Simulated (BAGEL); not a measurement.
# PBE0/def2-SVP (density fitting with qzvpp-jkfit) run of CH5AsS (AsH2(SMe))

Aim: the energy change on altering one bond length of CH5AsS (AsH2(SMe)) at PBE0/def2-SVP (density fitting with qzvpp-jkfit), from 2 runs. 

Program for the calculation: BAGEL 1.2.2.

1 further run of the same task is left out (set aside as unsound or not needed).

### 1 The system as given

CH5AsS: 8 atoms, total charge 0, spin state singlet. SMILES: `[H][As]([H])SC`. The shape comes from GFN2-xTB, which is rough for such elements, and wasn't checked as a minimum. This is one conformer, not always the lowest.

Bond lengths: As1–S4 2.222 Å, S4–C5 1.832 Å, As1–H2 1.504 Å, As1–H3 1.499 Å, C5–H6 1.087 Å, C5–H7 1.084 Å, C5–H8 1.087 Å. Angles: As1–S4–C5 99.9°, H2–As1–S4 95.6°, H3–As1–S4 94.2°, S4–C5–H6 110.2°, S4–C5–H7 106.0°, S4–C5–H8 110.1°, H2–As1–H3 89.2°, H6–C5–H7 109.8°, H6–C5–H8 110.7°, H7–C5–H8 109.9°.

### 2 A single-point energy at PBE0/def2-SVP (density fitting with qzvpp-jkfit)

File input.json:

```json
{ "bagel" : [

{
  "title" : "molecule",
  "basis" : "svp",
  "df_basis" : "qzvpp-jkfit",
  "angstrom" : "true",
  "geometry" : [
    { "atom" : "As", "xyz" : [       0.771300,       1.539280,       0.101560 ] },
    { "atom" : "H", "xyz" : [       2.030290,       1.546000,      -0.720430 ] },
    { "atom" : "H", "xyz" : [       0.206330,       2.601130,      -0.793130 ] },
    { "atom" : "S", "xyz" : [      -0.197270,      -0.132960,      -0.996110 ] },
    { "atom" : "C", "xyz" : [      -0.634210,      -1.222710,       0.410340 ] },
    { "atom" : "H", "xyz" : [       0.263710,      -1.533520,       0.937250 ] },
    { "atom" : "H", "xyz" : [      -1.124060,      -2.087910,      -0.022170 ] },
    { "atom" : "H", "xyz" : [      -1.316090,      -0.709300,       1.082690 ] }
  ]
},

{
  "title" : "ks",
  "xc_func" : "pbe0"
},

{
  "title" : "print",
  "file" : "orbitals.molden",
  "orbitals" : "true"
}

]}
```

Command:

```console
BAGEL_NUM_THREADS=1 BAGEL input.json > input.out
```

The log of the run:

```text
* using 1 threads per process

  ===============================================================
  ===============================================================

  *** Geometry ***

  { "atom" : "As", "xyz" : [      1.457546,      2.908818,      0.191921 ] },
  { "atom" : "H", "xyz" : [      3.836692,      2.921517,     -1.361415 ] },
  { "atom" : "H", "xyz" : [      0.389907,      4.915423,     -1.498798 ] },
  { "atom" : "S", "xyz" : [     -0.372786,     -0.251258,     -1.882375 ] },
  { "atom" : "C", "xyz" : [     -1.198483,     -2.310587,      0.775430 ] },
  { "atom" : "H", "xyz" : [      0.498340,     -2.897933,      1.771146 ] },
  { "atom" : "H", "xyz" : [     -2.124166,     -3.945578,     -0.041895 ] },
  { "atom" : "H", "xyz" : [     -2.487050,     -1.340383,      2.045988 ] },

  Number of auxiliary basis functions:      559

  Since a DF basis is specified, we compute 2- and 3-index integrals:
    o Being stored without compression. Storage requirement is 0.035 GB

  Number of basis functions:       89
  Number of electrons      :       60

    * METHOD: MOLECULE                             0.95

  *** Kohn-Sham DFT ***

    * Removing 13585 points whose weight is below 1.00e-10
    * Grid points: 105663

  === Nuclear Repulsion ===
   254.2669275928

       - DIIS with orbital gradients will be used.

  === KS iteration (pbe0 / svp) ===
      0      -2584.18229980          0.09737324           1.28
      1      -2270.71286417          0.22322470           1.23
      2      -2424.65498179          0.13498788           1.19
      3      -2524.94887193          0.14005313           1.16
      4      -2648.65037154          0.20826738           1.12
      5      -2642.12716885          0.16949030           1.23
      6      -2643.17417564          0.17455050           1.14
      7      -2646.08841912          0.13905988           1.13
      8      -2615.85798808          0.14480112           1.06
      9      -2544.98604142          0.22917078           1.22
     10      -2669.32475602          0.07678486           1.14
     11      -2673.51455603          0.03552835           0.99
     12      -2674.18631575          0.01109810           1.06
     13      -2674.27753262          0.00428597           1.15
     14      -2674.28686886          0.00111026           1.47
     15      -2674.28756112          0.00026369           1.38
     16      -2674.28760889          0.00006984           1.01
     17      -2674.28761154          0.00002290           1.15
     18      -2674.28761179          0.00001510           1.17
     19      -2674.28761193          0.00000194           1.31
     20      -2674.28761194          0.00000107           1.18
     21      -2674.28761194          0.00000022           1.16
     22      -2674.28761194          0.00000006           1.14
     23      -2674.28761194          0.00000002           1.11
     24      -2674.28761194          0.00000001           1.19
    * SCF iteration converged.

    * Permanent dipole moment:
           (   -0.039824,     0.040100,    -0.416460) a.u.

    * METHOD: KS                                  30.83

    * METHOD: PRINT                                0.02

  ===============================================================
```

Run time: 33 s. Hardware: 1 thread of Intel Xeon at 2.50GHz (Skylake/Cascade Lake), shared host; peak memory 0.49 GiB.

### 3 The distorted shape at the same level

File job.json:

```json
{ "bagel": [

{
  "title": "molecule",
  "basis": "svp",
  "df_basis": "qzvpp-jkfit",
  "angstrom": true,
  "geometry": [
    { "atom": "As", "xyz": [    0.873557,    1.462287,    0.000732 ] },
    { "atom": "H", "xyz": [    2.132547,    1.469007,   -0.821258 ] },
    { "atom": "H", "xyz": [    0.308587,    2.524137,   -0.893958 ] },
    { "atom": "S", "xyz": [   -0.095013,   -0.209953,   -1.096938 ] },
    { "atom": "C", "xyz": [   -0.531953,   -1.299703,    0.309512 ] },
    { "atom": "H", "xyz": [    0.365967,   -1.610513,    0.836422 ] },
    { "atom": "H", "xyz": [   -1.021803,   -2.164903,   -0.122998 ] },
    { "atom": "H", "xyz": [   -1.316090,   -0.709300,    1.082690 ] }
  ]
},
{
  "title": "ks",
  "xc_func": "pbe0"
},
{
  "title": "print",
  "file": "orbitals.molden",
  "orbitals": true
}

]}
```

Command:

```console
BAGEL_NUM_THREADS=1 BAGEL job.json > job.out
```

The log of the run:

```text
* using 1 threads per process

  ===============================================================
  ===============================================================

  *** Geometry ***

  { "atom" : "As", "xyz" : [      1.650783,      2.763322,      0.001383 ] },
  { "atom" : "H", "xyz" : [      4.029930,      2.776021,     -1.551953 ] },
  { "atom" : "H", "xyz" : [      0.583145,      4.769928,     -1.689336 ] },
  { "atom" : "S", "xyz" : [     -0.179549,     -0.396754,     -2.072912 ] },
  { "atom" : "C", "xyz" : [     -1.005245,     -2.456083,      0.584893 ] },
  { "atom" : "H", "xyz" : [      0.691577,     -3.043428,      1.580609 ] },
  { "atom" : "H", "xyz" : [     -1.930928,     -4.091074,     -0.232433 ] },
  { "atom" : "H", "xyz" : [     -2.487050,     -1.340383,      2.045988 ] },

  Number of auxiliary basis functions:      559

  Since a DF basis is specified, we compute 2- and 3-index integrals:
    o Being stored without compression. Storage requirement is 0.035 GB

  Number of basis functions:       89
  Number of electrons      :       60

    * METHOD: MOLECULE                             0.87

  *** Kohn-Sham DFT ***

    * Removing 13388 points whose weight is below 1.00e-10
    * Grid points: 105860

  === Nuclear Repulsion ===
   253.6018928218

       - DIIS with orbital gradients will be used.

  === KS iteration (pbe0 / svp) ===
      0      -2584.48944617          0.09720633           1.02
      1      -2271.72643354          0.22446781           1.03
      2      -2425.15780854          0.13491096           1.07
      3      -2524.48934604          0.13907048           1.02
      4      -2648.56331646          0.20737075           0.96
      5      -2642.22064880          0.17003611           0.72
      6      -2643.46945386          0.17802346           0.72
      7      -2646.95893564          0.13945350           0.92
      8      -2616.02875663          0.14496127           1.12
      9      -2544.20496873          0.22981319           1.01
     10      -2672.64030706          0.05209352           0.92
     11      -2673.77847843          0.02805204           0.81
     12      -2674.23545789          0.00698018           1.17
     13      -2674.27478827          0.00191842           1.05
     14      -2674.27679683          0.00048595           1.03
     15      -2674.27690625          0.00008720           1.14
     16      -2674.27691023          0.00003590           1.11
     17      -2674.27691084          0.00000318           1.01
     18      -2674.27691085          0.00000215           0.88
     19      -2674.27691085          0.00000056           0.91
     20      -2674.27691085          0.00000024           0.84
     21      -2674.27691085          0.00000006           0.90
     22      -2674.27691085          0.00000003           0.87
     23      -2674.27691085          0.00000001           0.95
    * SCF iteration converged.

    * Permanent dipole moment:
           (   -0.068274,     0.028647,    -0.386949) a.u.

    * METHOD: KS                                  24.62

    * METHOD: PRINT                                0.02

  ===============================================================
```

Wall time 26 s (1 thread of Intel Xeon at 2.50GHz (Skylake/Cascade Lake), shared host); peak memory 0.49 GiB.

### 4 What came out

Level: PBE0/def2-SVP (density fitting with qzvpp-jkfit).

| quantity | value |
| --- | --- |
| first shape: total energy | -2674.28761 Eh |
| first shape: dipole moment | 1.07 D |
| first shape: HOMO energy | -6.59 eV |
| first shape: LUMO energy | -0.21 eV |
| first shape: HOMO–LUMO gap | 6.38 eV |
| distorted shape: total energy | -2674.27691 Eh |
| distorted shape: dipole moment | 1.00 D |
| distorted shape: HOMO energy | -6.59 eV |
| distorted shape: LUMO energy | -0.24 eV |
| distorted shape: HOMO–LUMO gap | 6.34 eV |
| energy change with the C5–H8 bond stretched from 1.087 to 1.250 Å | 0.291 eV |

In words: With the C5–H8 bond stretched from 1.087 to 1.250 Å the energy rises by 0.29 eV (28.1 kJ/mol). The first shape isn't relaxed at this level, so the change isn't measured from a minimum.
